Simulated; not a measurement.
# GaPtSe3: a trial structure relaxed, part 2 of 2

Aim: relax GaPtSe3 from this start, cubic perovskite type (Pm-3m, No. 221), and see where it ends.

DFT PBE, scalar-relativistic, plane waves, PAW.

### 4 Full relaxation

input.yaml

```yaml
crystal:
  lattice:
    - [5.0294589787, 0.0, 0.0]
    - [0.0, 5.0294589787, 0.0]
    - [0.0, 0.0, 5.0294589787]
  atoms:
    - { symbol: Ga, position: [0.0, 0.0, 0.0] }
    - { symbol: Pt, position: [0.5, 0.5, 0.5] }
    - { symbol: Se, position: [0.0, 0.5, 0.5] }
    - { symbol: Se, position: [0.5, 0.0, 0.5] }
    - { symbol: Se, position: [0.5, 0.5, 0.0] }
basis:
  ecutwfc: 420
kpoints:
  mp_grid: { grid: [8, 8, 8] }
hamiltonian:
  xc: pbe
scf:
  occupations: { method: gaussian, width: 0.1 }
output:
  forces: true
  stress: true
  eigenvalues: true
relax:
  adjacent_minimum: "off"
  f_tol: 0.01
  max_steps: 80
  cell: { stress_tol: 0.05 }
```

Command:

```sh
dft run input.yaml --threads 1 --pin off --max-ram 2560MiB --backend cpu --events-out ev --progress --plain --runs-dir out
```

The log of the run, shortened:

```text
Warning: RAYON_NUM_THREADS=1 ignored (pool sized by the plan → 1); use --threads N
[...]
Pseudopotentials: kind: paw
Pseudopotential: Ga, paw, valence charge 13, recommended cutoff 420 eV (normal), Ga.paw
Pseudopotential: Pt, paw, valence charge 18, recommended cutoff 420 eV (normal), Pt.paw
Pseudopotential: Se, paw, valence charge 16, recommended cutoff 420 eV (normal), Se.paw
Functional definition: PBE
[...]
Crystal: 5 atoms, lattice volume = 127.222 Å³
Basis set: ecut = 420 eV, 2517 PW (Γ), exchange–correlation on 72×72×72 points (8 copies of the dense FFT grid, shifted against one another)
Bands: 48, of which v1, the nominal top of the filled ones, is band 40 counted from 1 (39 counted from 0)
Symmetry: 48 space group operations
Space group: Pm-3m (ITA 221), of the structure as read, at distance tolerance 5.0e-5 Å
k-points: 35 of 512
[...]
--- Stress (GPa, compression-positive) ---
       -0.009573      -0.000000      -0.000000
       -0.000000      -0.009573      -0.000000
       -0.000000      -0.000000      -0.009573
  P = ⅓ Tr σ = -0.0096 GPa (-0.096 kbar)
--- Band table (eV; the first three rows and the last of 35) ---
[...]
--- Relaxed structure (2 steps of the walk, 2 accepted, 1 SCFs on fresh bases) ---
  F+E_penalty+E_count = -32711.69282326 eV   max|allowed force component| = 2.963e-29 eV/Å   (the final SCF, on the basis selected at the relaxed cell)
  cell:  # Å, volume = 127.5449 Å³
    - [5.033704667532392, 6.419766481290786e-35, 6.419766481290786e-35]
    - [6.419766481290786e-35, 5.033704667532392, 6.419766481290786e-35]
    - [6.419766481290786e-35, 6.419766481290786e-35, 5.033704667532392]
  atoms:
    - { symbol: Ga, position: [2.2138131632334466e-36, 2.0318217658054717e-37, -1.9944262731832852e-38] }
    - { symbol: Pt, position: [0.5, 0.5, 0.5] }
    - { symbol: Se, position: [-8.276869033710636e-37, 0.5, 0.5] }
    - { symbol: Se, position: [0.5, -4.612110756736507e-38, 0.5] }
    - { symbol: Se, position: [0.5, 0.5, 1.745122989035204e-38] }
```

Wall time 45 s (1 thread of Arm Neoverse V1, shared host); peak memory 0.48 GiB.

The steps of the relaxation:

```csv
step,E - E(step 1) (eV/cell),largest force component (eV/Å),pressure (GPa),volume (Å³)
1,0.0000,0.0000,0.14,127.22
2,-0.0001,0.0000,-0.01,127.54
3,-0.0001,0.0000,-0.01,127.54
```

Step 1 is the start. Step 3 repeats the geometry before it on a plane-wave basis chosen anew for that cell, so its energy need not be comparable with the rows above.

|  | before | after | change |
| --- | --- | --- | --- |
| a (Å) | 5.029 | 5.034 | +0.1 % |
| b (Å) | 5.029 | 5.034 | +0.1 % |
| c (Å) | 5.029 | 5.034 | +0.1 % |
| volume (Å³/atom) | 25.44 | 25.51 | +0.3 % |
| shortest distance (Å) | 2.515 | 2.517 | +0.1 % |
| space group (0.01 Å) | Pm-3m | Pm-3m | same |

Forces and stress were held to the start's 48 operations: a distortion of lower symmetry was not tested.

### 5 Results

The summary covers parts 1 to 2. Changes of volume or cell count from the first structure of part 1.

Formation energies count from the elements, computed with the same settings in runs not shown here.

```
                          quantity                                                                      value
                              cell  a = 5.034 Å, b = 5.034 Å, c = 5.034 Å, α = 90.00°, β = 90.00°, γ = 90.00°
                       space group                                                            Pm-3m (No. 221)
                            volume                                                              25.51 Å³/atom
                   gap on the mesh                                                               none (metal)
formation energy from the elements                                                             +0.320 eV/atom
```

The space group stayed Pm-3m, and from the first guess the volume went from 21.07 to 25.51 Å³/atom. The formation energy of +0.32 eV/atom is positive, so the elements lie lower than this structure; another structure of the compound can lie lower. Spin-orbit coupling is left out for Pt. The final runs have no spin polarisation, so a magnetic state may lie lower.
